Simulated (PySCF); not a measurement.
**C₇H₇F: runs on many settings**

Aim: see how C₇H₇F (`C#CC(/C=C/C)=C/F`) answers to the choice of functional, basis, grid and SCF options.

Computed with PySCF 2.14.0, with density-fitted response routines of our own, on a single molecule, in the gas phase or a continuum. Atoms count from 0, in the outputs and in this text.

## Step 1: The starting structure

15 atoms, charge 0, multiplicity 1; geometry from: GFN2-xTB.

Bonds of the start (Å): C0–C1 1.20, C1–C2 1.42, C2–C3 1.45, C3–C4 1.33, C4–C5 1.49, C2–C6 1.34, C6–F7 1.34, C0–H8 1.05, C3–H9 1.08, C4–H10 1.08, C5–H11 1.09, C5–H12 1.09, C5–H13 1.09, C6–H14 1.08.

## Step 2: NMR shieldings: PBE0/def2-SVP

Job settings and geometry (Å):

```
{"job": {"kind": "nmr", "xc": "PBE0", "basis": "def2-SVP", "pop": true, "scf": {"damp": 0.2}}, "charge": 0, "multiplicity": 1}
C     -2.322431    -1.779364    -0.192531
C     -1.792480    -0.713315    -0.041765
C     -1.137472     0.533630     0.134338
C      0.315533     0.587587     0.081979
C      1.096777    -0.469477    -0.125907
C      2.582404    -0.414277    -0.180473
C     -1.896461     1.618199     0.344704
F     -1.365105     2.840000     0.522582
H     -2.799110    -2.704783    -0.323811
H      0.745246     1.570052     0.224873
H      0.650879    -1.446015    -0.266408
H      3.009967    -1.062481     0.584500
H      2.946519     0.598898    -0.028854
H      2.936072    -0.775934    -1.145987
H     -2.974753     1.625269     0.390848
```

With the program's defaults for keys left out, this is: GIAO PBE0/def2-SVP NMR shielding, non-relativistic, gas phase.

Launch:

```bash
$ OMP_NUM_THREADS=1 python probes_run.py task.json out
```

This one command runs all jobs of the session in turn.

Log:

```text
damping 0.20 in the first 6 cycles
final grid: 127664 points
cycle   1  E = -369.9185778258  dE =  1.106e+00  |g| = 5.527e-01  |ddm| = 4.342e+00
cycle   2  E = -369.9243795047  dE = -5.802e-03  |g| = 5.181e-01  |ddm| = 1.071e+00
cycle   3  E = -369.8954273876  dE =  2.895e-02  |g| = 5.917e-01  |ddm| = 1.099e+00
cycle   4  E = -369.8212533328  dE =  7.417e-02  |g| = 7.872e-01  |ddm| = 1.385e+00
cycle   5  E = -369.6823924159  dE =  1.389e-01  |g| = 1.028e+00  |ddm| = 1.825e+00
cycle   6  E = -368.7394643945  dE =  9.429e-01  |g| = 2.060e+00  |ddm| = 3.207e+00
cycle   7  E = -361.7950984950  dE =  6.944e+00  |g| = 4.412e+00  |ddm| = 1.531e+01
cycle   8  E = -369.8950341053  dE = -8.100e+00  |g| = 5.823e-01  |ddm| = 1.494e+01
cycle   9  E = -369.9474698162  dE = -5.244e-02  |g| = 4.036e-01  |ddm| = 1.136e+00
cycle  10  E = -369.9823301852  dE = -3.486e-02  |g| = 1.525e-01  |ddm| = 4.790e-01
cycle  11  E = -369.9872418169  dE = -4.912e-03  |g| = 6.416e-02  |ddm| = 1.603e-01
cycle  12  E = -369.9883857340  dE = -1.144e-03  |g| = 1.742e-02  |ddm| = 7.788e-02
cycle  13  E = -369.9884390087  dE = -5.327e-05  |g| = 1.057e-02  |ddm| = 2.555e-02
cycle  14  E = -369.9884676228  dE = -2.861e-05  |g| = 2.068e-03  |ddm| = 1.365e-02
cycle  15  E = -369.9884687541  dE = -1.131e-06  |g| = 5.023e-04  |ddm| = 2.996e-03
cycle  16  E = -369.9884688025  dE = -4.839e-08  |g| = 2.115e-04  |ddm| = 5.875e-04
cycle  17  E = -369.9884688126  dE = -1.005e-08  |g| = 4.929e-05  |ddm| = 2.973e-04
cycle  18  E = -369.9884688132  dE = -6.144e-10  |g| = 1.642e-05  |ddm| = 8.336e-05
converged SCF energy = -369.9884688132

GIAO shielding tensors (ppm)
atom      isotropic    diamagn.    paramagn.     s11        s22        s33       span
  0 C      113.355     262.798    -149.443     51.880     69.275    218.909    167.029
  1 C      119.912     252.598    -132.686     29.702     35.424    294.610    264.908
  2 C       87.496     259.474    -171.977     -1.783    105.574    158.698    160.481
  3 C       75.327     250.828    -175.501    -26.136     86.019    166.099    192.234
  4 C       64.186     257.259    -193.072    -32.978     51.325    174.212    207.190
  5 C      175.926     245.258     -69.332    165.061    168.480    194.237     29.176
  6 C       40.169     246.118    -205.949    -39.424     66.330     93.601    133.025
  7 F      298.489     473.640    -175.151    202.837    255.424    437.206    234.368
  8 H       29.471      35.197      -5.726     25.202     25.782     37.430     12.228
  9 H       25.281      33.999      -8.718     22.506     23.089     30.247      7.740
 10 H       25.442      35.474     -10.032     22.621     22.789     30.916      8.295
 11 H       29.902      27.957       1.945     26.151     27.805     35.751      9.600
 12 H       30.038      29.829       0.208     26.004     29.609     34.500      8.495
 13 H       29.903      27.953       1.950     26.157     27.802     35.751      9.595
 14 H       24.997      28.240      -3.243     21.911     24.520     28.559      6.648
```

Wall time 24 s (1 thread of Intel Xeon Platinum 8488C, shared host); peak memory 0.73 GiB.

The references, computed at this level on geometries of the same kind, shield at (ppm): 1H TMS 31.81, 13C TMS 196.2, 19F CFCl3 208.9. Their shielding less the atom's gives the shift. The references are single molecules in the gas phase, so shifts against H2O, NH3, PH3, H3PO4 or CFCl3 are not on the usual liquid scales and can be off by tens of ppm. Atoms listed in one row are averaged.

| atoms | environment | σ (ppm) | δ (ppm) |
| --- | --- | --- | --- |
| C6 | alkene CH bonded to F | 40.2 | 156.0 |
| C4 | alkene CH | 64.2 | 132.0 |
| C3 | alkene CH | 75.3 | 120.8 |
| C2 | fully substituted alkene carbon | 87.5 | 108.7 |
| C0 | terminal alkyne carbon | 113.4 | 82.8 |
| C1 | alkyne carbon | 119.9 | 76.2 |
| C5 | allylic methyl carbon | 175.9 | 20.2 |
| H14 | hydrogen on an alkene CH bonded to F | 25.00 | 6.81 |
| H9 | hydrogen on an alkene CH | 25.28 | 6.53 |
| H10 | hydrogen on an alkene CH | 25.44 | 6.36 |
| H8 | hydrogen on a terminal alkyne carbon | 29.47 | 2.33 |
| H11, H12, H13 | hydrogen on an allylic methyl carbon | 29.95 | 1.86 |
| F7 | vinylic fluorine | 298.5 | -89.6 |

Charges from the same density, by scheme (e):

| atoms | Mulliken | IAO | Hirshfeld | ESP fit |
| --- | --- | --- | --- | --- |
| C0 | -0.42 | -0.23 | -0.11 | -0.30 |
| C1 | 0.33 | -0.02 | -0.04 | -0.16 |
| C2 | -0.10 | -0.06 | -0.02 | 0.12 |
| C3 | 0.02 | -0.16 | -0.06 | -0.30 |
| C4 | -0.12 | -0.11 | -0.03 | 0.09 |
| C5 | 0.00 | -0.41 | -0.11 | -0.47 |
| C6 | 0.22 | 0.15 | 0.05 | 0.03 |
| F7 | -0.21 | -0.25 | -0.07 | -0.15 |

Mayer bond orders: C0–C1 2.47, C1–C2 0.97, C2–C3 1.08, C3–C4 1.84, C4–C5 1.07, C2–C6 1.71, C6–F7 1.06.

## Step 3: Shielding tensors: B3LYP/Sadlej pVTZ in chloroform

Same as in step 2 but for these lines:

```diff
@@ -1,2 +1,2 @@
-{"job": {"kind": "nmr", "xc": "PBE0", "basis": "def2-SVP", "pop": true, "scf": {"damp": 0.2}}, "charge": 0, "multiplicity": 1}
+{"job": {"kind": "nmr", "xc": "B3LYP", "basis": "Sadlej pVTZ", "solvent": "chloroform", "pop": false, "grid": 3}, "charge": 0, "multiplicity": 1}
 C     -2.322431    -1.779364    -0.192531
```

With the program's defaults for keys left out, this is: GIAO B3LYP/Sadlej pVTZ NMR shielding, non-relativistic, IEF-PCM chloroform.

Log:

```text
coarse grid: 13032 points
cycle   1  E = -370.6737498208  dE =  1.138e+00  |g| = 5.679e-01  |ddm| = 1.436e+02
cycle   2  E = -370.5980188232  dE =  7.573e-02  |g| = 8.157e-01  |ddm| = 2.263e+01
cycle   3  E = -370.7459518267  dE = -1.479e-01  |g| = 1.335e-01  |ddm| = 1.035e+01
cycle   4  E = -370.7501736441  dE = -4.222e-03  |g| = 5.444e-02  |ddm| = 2.608e+00
cycle   5  E = -370.7507974738  dE = -6.238e-04  |g| = 2.510e-02  |ddm| = 5.397e-01
cycle   6  E = -370.7509373421  dE = -1.399e-04  |g| = 6.373e-03  |ddm| = 3.796e-01
cycle   7  E = -370.7509459439  dE = -8.602e-06  |g| = 2.468e-03  |ddm| = 5.861e-02
final grid: 181744 points
cycle   8  E = -370.7722923186  dE = -3.769e-05  |g| = 5.773e-03  |ddm| = 3.184e+00
cycle   9  E = -370.7722811384  dE =  1.118e-05  |g| = 9.049e-03  |ddm| = 2.835e-01
cycle  10  E = -370.7722998728  dE = -1.873e-05  |g| = 1.759e-03  |ddm| = 9.390e-02
cycle  11  E = -370.7723006814  dE = -8.086e-07  |g| = 3.688e-04  |ddm| = 2.106e-02
cycle  12  E = -370.7723007060  dE = -2.460e-08  |g| = 1.683e-04  |ddm| = 5.903e-03
cycle  13  E = -370.7723007124  dE = -6.374e-09  |g| = 4.482e-05  |ddm| = 2.666e-03
cycle  14  E = -370.7723007129  dE = -5.300e-10  |g| = 1.283e-05  |ddm| = 7.147e-04
converged SCF energy = -370.7723007129

GIAO shielding tensors (ppm)
atom      isotropic    diamagn.    paramagn.     s11        s22        s33       span
  0 C      112.035     146.977     -34.943     49.451     69.799    216.853    167.401
  1 C      117.149     510.712    -393.564     28.320     33.874    289.251    260.931
  2 C       82.005     277.150    -195.145    -11.775    105.757    152.033    163.808
  3 C       69.368     225.085    -155.717    -26.545     79.723    154.926    181.471
  4 C       49.916     232.103    -182.188    -54.650     39.427    164.970    219.620
  5 C      177.076     129.475      47.601    156.804    163.513    210.911     54.106
  6 C       29.644     195.959    -166.315    -46.962     55.261     80.634    127.596
  7 F      302.719     449.859    -147.140    218.616    255.067    434.474    215.858
  8 H       28.438      41.143     -12.706     22.740     25.501     37.072     14.332
  9 H       25.128      42.677     -17.548     22.080     23.436     29.869      7.789
 10 H       24.988      79.033     -54.045     21.443     23.150     30.370      8.926
 11 H       30.118       3.466      26.652     26.803     28.127     35.423      8.621
 12 H       30.078      27.251       2.827     26.838     29.390     34.006      7.168
 13 H       30.120       3.398      26.722     26.807     28.128     35.425      8.618
 14 H       24.207     -10.947      35.154     21.323     23.873     27.426      6.103
```

Run time: 67 s. Hardware: 1 thread of Intel Xeon Platinum 8488C, shared host; peak memory 1.1 GiB.

In short: σ C6 29.6, C4 49.9, C3 69.4, C2 82.0, H14 24.21, H10 24.99 ppm.

## Step 4: Spin-spin couplings: PBE0/aug-cc-pVDZ

Same as in step 3 but for these lines:

```diff
@@ -1,2 +1,2 @@
-{"job": {"kind": "nmr", "xc": "B3LYP", "basis": "Sadlej pVTZ", "solvent": "chloroform", "pop": false, "grid": 3}, "charge": 0, "multiplicity": 1}
+{"job": {"kind": "j", "xc": "PBE0", "basis": "aug-cc-pVDZ", "grid": 1, "scf": {"aux": "def2-universal-jkfit"}}, "charge": 0, "multiplicity": 1}
 C     -2.322431    -1.779364    -0.192531
```

Level: PBE0/aug-cc-pVDZ indirect spin-spin coupling, non-relativistic, gas phase.

Log:

```text
final grid: 58864 points
cycle   1  E = -370.2364747087  dE =  1.197e+00  |g| = 5.261e-01  |ddm| = 2.936e+01
cycle   2  E = -370.1721120705  dE =  6.436e-02  |g| = 7.402e-01  |ddm| = 5.144e+00
cycle   3  E = -370.2970770114  dE = -1.250e-01  |g| = 1.408e-01  |ddm| = 2.810e+00
cycle   4  E = -370.3021609873  dE = -5.084e-03  |g| = 5.535e-02  |ddm| = 6.974e-01
cycle   5  E = -370.3028128409  dE = -6.519e-04  |g| = 2.337e-02  |ddm| = 2.029e-01
cycle   6  E = -370.3029290709  dE = -1.162e-04  |g| = 7.779e-03  |ddm| = 1.139e-01
cycle   7  E = -370.3029424130  dE = -1.334e-05  |g| = 2.575e-03  |ddm| = 3.006e-02
cycle   8  E = -370.3029440160  dE = -1.603e-06  |g| = 3.528e-04  |ddm| = 7.912e-03
cycle   9  E = -370.3029440445  dE = -2.847e-08  |g| = 1.012e-04  |ddm| = 1.782e-03
cycle  10  E = -370.3029440473  dE = -2.794e-09  |g| = 2.893e-05  |ddm| = 7.168e-04
cycle  11  E = -370.3029440474  dE = -1.573e-10  |g| = 1.529e-05  |ddm| = 1.614e-04
converged SCF energy = -370.3029440474

Indirect spin-spin couplings (Hz)
  i      j    bonds     total        FC       PSO       DSO        SD
  0 C    1 C    1    133.183   127.839     5.225     0.120         -
  0 C    2 C    2     -1.421    -1.079    -0.226    -0.116         -
  0 C    3 C    3      4.666     4.984    -0.255    -0.063         -
  0 C    4 C    4     -1.188    -1.166    -0.009    -0.013         -
  0 C    5 C    5      0.474     0.491     0.021    -0.038         -
  0 C    6 C    3     11.119    11.995    -0.816    -0.060         -
  0 C    7 F    4     14.429     9.081     0.123    -0.298     5.524
  0 C    8 H    1    283.589   284.772    -1.704     0.522         -
  0 C    9 H    4      0.983     1.107     0.273    -0.396         -
  0 C   10 H    5      0.657     0.848    -0.402     0.211         -
  0 C   11 H    6     -0.871    -0.825     0.066    -0.112         -
  0 C   13 H    6     -0.873    -0.827     0.066    -0.113         -
  0 C   14 H    4     -2.502    -2.309    -0.081    -0.112         -
  1 C    2 C    1    148.747   150.639    -2.191     0.298         -
  1 C    3 C    2     -2.107    -2.188     0.053     0.028         -
  1 C    4 C    3      0.945     1.000    -0.104     0.048         -
  1 C    5 C    4     -0.707    -0.697     0.022    -0.032         -
  1 C    6 C    2      2.090     1.807     0.249     0.034         -
  1 C    7 F    3      6.616     8.784    -0.154    -0.290    -1.724
  1 C    8 H    2     31.531    28.034     4.660    -1.164         -
  1 C    9 H    3      6.836     6.955     0.274    -0.393         -
  1 C   10 H    4     -0.731    -0.999    -0.201     0.469         -
  1 C   11 H    5      1.211     1.226     0.092    -0.108         -
  1 C   13 H    5      1.213     1.229     0.092    -0.108         -
  1 C   14 H    3      4.773     4.639    -0.011     0.145         -
  2 C    3 C    1    121.563   123.582    -2.317     0.297         -
  2 C    4 C    2     -7.766    -7.743    -0.030     0.006         -
  2 C    5 C    3      7.363     7.355     0.058    -0.050         -
  2 C    6 C    1    147.420   154.756    -7.629     0.293         -
  2 C    7 F    2     24.932    33.584   -20.266    -0.136    11.751
  2 C    8 H    3      6.120     6.302     0.251    -0.433         -
  2 C    9 H    2      1.743     2.177    -0.383    -0.051         -
  2 C   10 H    3      6.703     6.729    -0.163     0.137         -
  2 C   11 H    4     -3.985    -3.928     0.137    -0.194         -
  2 C   12 H    4     -0.178    -0.150     0.126    -0.154         -
  2 C   13 H    4     -3.991    -3.934     0.137    -0.194         -
  2 C   14 H    2      5.810     6.940    -0.779    -0.352         -
  3 C    4 C    1    162.844   170.876    -8.245     0.213         -
  3 C    5 C    2     -4.297    -3.970    -0.296    -0.031         -
  3 C    6 C    2    -10.811   -10.807    -0.011     0.008         -
  3 C    7 F    3     -8.331    -2.387    -2.050     0.092    -3.986
  3 C    8 H    4     -2.213    -1.985     0.052    -0.280         -
  3 C    9 H    1    162.112   161.007     0.040     1.065         -
  3 C   10 H    2     -3.374    -1.667    -1.367    -0.340         -
  3 C   11 H    3      8.866     9.067     0.132    -0.333         -
  3 C   12 H    3      3.983     4.228    -0.342     0.097         -
  3 C   13 H    3      8.890     9.092     0.131    -0.333         -
  3 C   14 H    3      7.336     7.607     0.188    -0.459         -
  4 C    5 C    1     73.066    74.090    -1.207     0.183         -
  4 C    6 C    3     11.934    11.224     0.780    -0.069         -
  4 C    7 F    4     14.001     7.545    -0.942    -0.202     7.600
  4 C    8 H    5      0.499     0.571     0.069    -0.141         -
  4 C    9 H    2     -2.478    -0.771    -1.332    -0.375         -
  4 C   10 H    1    158.962   158.208    -0.175     0.929         -
  4 C   11 H    2    -12.382   -12.265     0.048    -0.164         -
  4 C   12 H    2     -3.817    -3.403    -0.215    -0.199         -
  4 C   13 H    2    -12.397   -12.282     0.049    -0.164         -
  4 C   14 H    4     -2.791    -2.812     0.361    -0.340         -
  5 C    6 C    4     -2.139    -2.177     0.087    -0.049         -
  5 C    7 F    5     -1.705    -1.849     0.130    -0.106     0.121
  5 C    8 H    6     -0.254    -0.204     0.105    -0.154         -
  5 C    9 H    3      5.320     5.434    -0.128     0.014         -
  5 C   10 H    2      1.185     1.471     0.014    -0.301         -
  5 C   11 H    1    148.938   147.275     1.038     0.626         -
  5 C   12 H    1    130.744   129.146     0.946     0.652         -
  5 C   13 H    1    148.921   147.257     1.038     0.625         -
  5 C   14 H    5      1.237     1.298     0.187    -0.248         -
  6 C    7 F    1   -242.418  -220.813   -13.127     0.806    -9.284
  6 C    8 H    4     -4.880    -4.501    -0.123    -0.256         -
  6 C    9 H    3      3.640     3.914    -0.331     0.057         -
  6 C   10 H    4     -3.149    -3.185     0.283    -0.248         -
  6 C   11 H    5      4.373     4.434     0.136    -0.197         -
  6 C   13 H    5      4.381     4.442     0.136    -0.196         -
  6 C   14 H    1    199.147   198.625    -0.554     1.076         -
  7 F    8 H    5     -4.553    -3.306    -0.131    -1.014    -0.102
  7 F    9 H    4      1.931     2.463    -1.521     1.307    -0.318
  7 F   10 H    5     -3.724    -2.282    -0.019    -0.993    -0.430
  7 F   11 H    6      3.619     4.065     0.275    -0.563    -0.158
  7 F   13 H    6      3.628     4.074     0.274    -0.563    -0.157
  7 F   14 H    2     64.970    65.474     3.424    -1.594    -2.334
  8 H    9 H    5     -0.275     0.162     0.893    -1.330         -
  8 H   10 H    6     -0.390    -0.289    -0.106     0.004         -
  8 H   11 H    7      0.311     0.445     0.325    -0.460         -
  8 H   12 H    7     -0.267    -0.039     0.564    -0.792         -
  8 H   13 H    7      0.311     0.446     0.326    -0.460         -
  8 H   14 H    5      0.920     1.202     0.415    -0.697         -
  9 H   10 H    3     11.206    12.644     1.589    -3.027         -
  9 H   11 H    4     -2.974    -2.668     0.763    -1.069         -
  9 H   13 H    4     -2.980    -2.674     0.761    -1.067         -
  9 H   14 H    4     -1.701    -1.037     1.200    -1.864         -
 10 H   11 H    3      4.202     4.308     0.532    -0.638         -
 10 H   12 H    3      9.361    10.347     1.881    -2.868         -
 10 H   13 H    3      4.195     4.303     0.537    -0.644         -
 10 H   14 H    5      1.286     1.556     0.781    -1.051         -
 11 H   12 H    2    -13.244   -12.712     2.203    -2.735         -
 11 H   13 H    2    -18.247   -17.773     2.191    -2.665         -
 11 H   14 H    6     -2.329    -2.078     0.636    -0.887         -
 12 H   13 H    2    -13.279   -12.749     2.200    -2.730         -
 12 H   14 H    6     -0.297    -0.057     0.636    -0.876         -
 13 H   14 H    6     -2.333    -2.083     0.636    -0.886         -
```

It took 45 s on 1 thread of Intel Xeon Platinum 8488C, shared host; peak memory 0.94 GiB.

This basis has no tight s functions, so the Fermi-contact terms are rough.

Beyond four bonds or across contacts, the largest of 1 Hz or more: F7–H8 -4.6 Hz, C6–H13 4.4 Hz, C6–H11 4.4 Hz, F7–H10 -3.7 Hz.

A choice of the couplings up to four bonds, sorted by the number of bonds, with means over like pairs; isotopes 13C, 19F, 1H:

| pair | bonds | J (Hz) | Fermi contact (Hz) | dihedral (°) |
| --- | --- | --- | --- | --- |
| C0–H8 | 1 | 283.6 | 284.8 | – |
| C6–F7 | 1 | -242.4 | -220.8 | – |
| C6–H14 | 1 | 199.1 | 198.6 | – |
| C3–C4 | 1 | 162.8 | 170.9 | – |
| C3–H9 | 1 | 162.1 | 161.0 | – |
| C4–H10 | 1 | 159.0 | 158.2 | – |
| C1–C2 | 1 | 148.7 | 150.6 | – |
| C2–C6 | 1 | 147.4 | 154.8 | – |
| C5–H11 | 1 | 142.9 | 141.2 | – |
| F7–H14 | 2 | 65.0 | 65.5 | – |
| C1–H8 | 2 | 31.5 | 28.0 | – |
| C2–F7 | 2 | 24.9 | 33.6 | – |
| H11–H12 | 2 | -14.9 | -14.4 | – |
| C3–C6 | 2 | -10.8 | -10.8 | – |
| C4–H11 | 2 | -9.5 | -9.3 | – |
| C2–C4 | 2 | -7.8 | -7.7 | – |
| C2–H14 | 2 | 5.8 | 6.9 | – |
| C3–C5 | 2 | -4.3 | -4.0 | – |
| C4–C6 | 3 | 11.9 | 11.2 | -180 |
| H9–H10 | 3 | 11.2 | 12.6 | 180 |
| C0–C6 | 3 | 11.1 | 12.0 | – |
| C3–F7 | 3 | -8.3 | -2.4 | 0 |
| C2–C5 | 3 | 7.4 | 7.4 | 180 |
| C3–H14 | 3 | 7.3 | 7.6 | 180 |
| C3–H11 | 3 | 7.2 | 7.5 | – |
| C1–H9 | 3 | 6.8 | 7.0 | -180 |
| C2–H10 | 3 | 6.7 | 6.7 | 0 |
| C0–F7 | 4 | 14.4 | 9.1 | – |
| C4–F7 | 4 | 14.0 | 7.5 | – |
| C6–H8 | 4 | -4.9 | -4.5 | – |
| C6–H10 | 4 | -3.1 | -3.2 | – |
| C4–H14 | 4 | -2.8 | -2.8 | – |
| C2–H11 | 4 | -2.7 | -2.7 | – |
| C0–H14 | 4 | -2.5 | -2.3 | – |
| C3–H8 | 4 | -2.2 | -2.0 | – |
| C5–C6 | 4 | -2.1 | -2.2 | – |

Means hide unlike values in this fixed geometry: C4–H11 from -12.4 to -3.8 Hz; C3–H11 from 4.0 to 8.9 Hz. They hold only if the pairs exchange fast.

The spin-dipole term was solved for some atoms only; pairs without it lack that part.

Joined with the shifts from before (PBE0/def2-SVP, unscaled), the couplings predict the line list below for 400 MHz.

1H NMR δ 6.81 (d of sext, J = 65.0, 1.6 Hz, 1H), 6.53 (m, 1H), 6.36 (m, 1H), 2.33 (d, J = 4.6 Hz, 1H), 1.86 (ddt, J = 5.9, 2.4, 1.8 Hz, 3H).

[end of part 1 of 2]
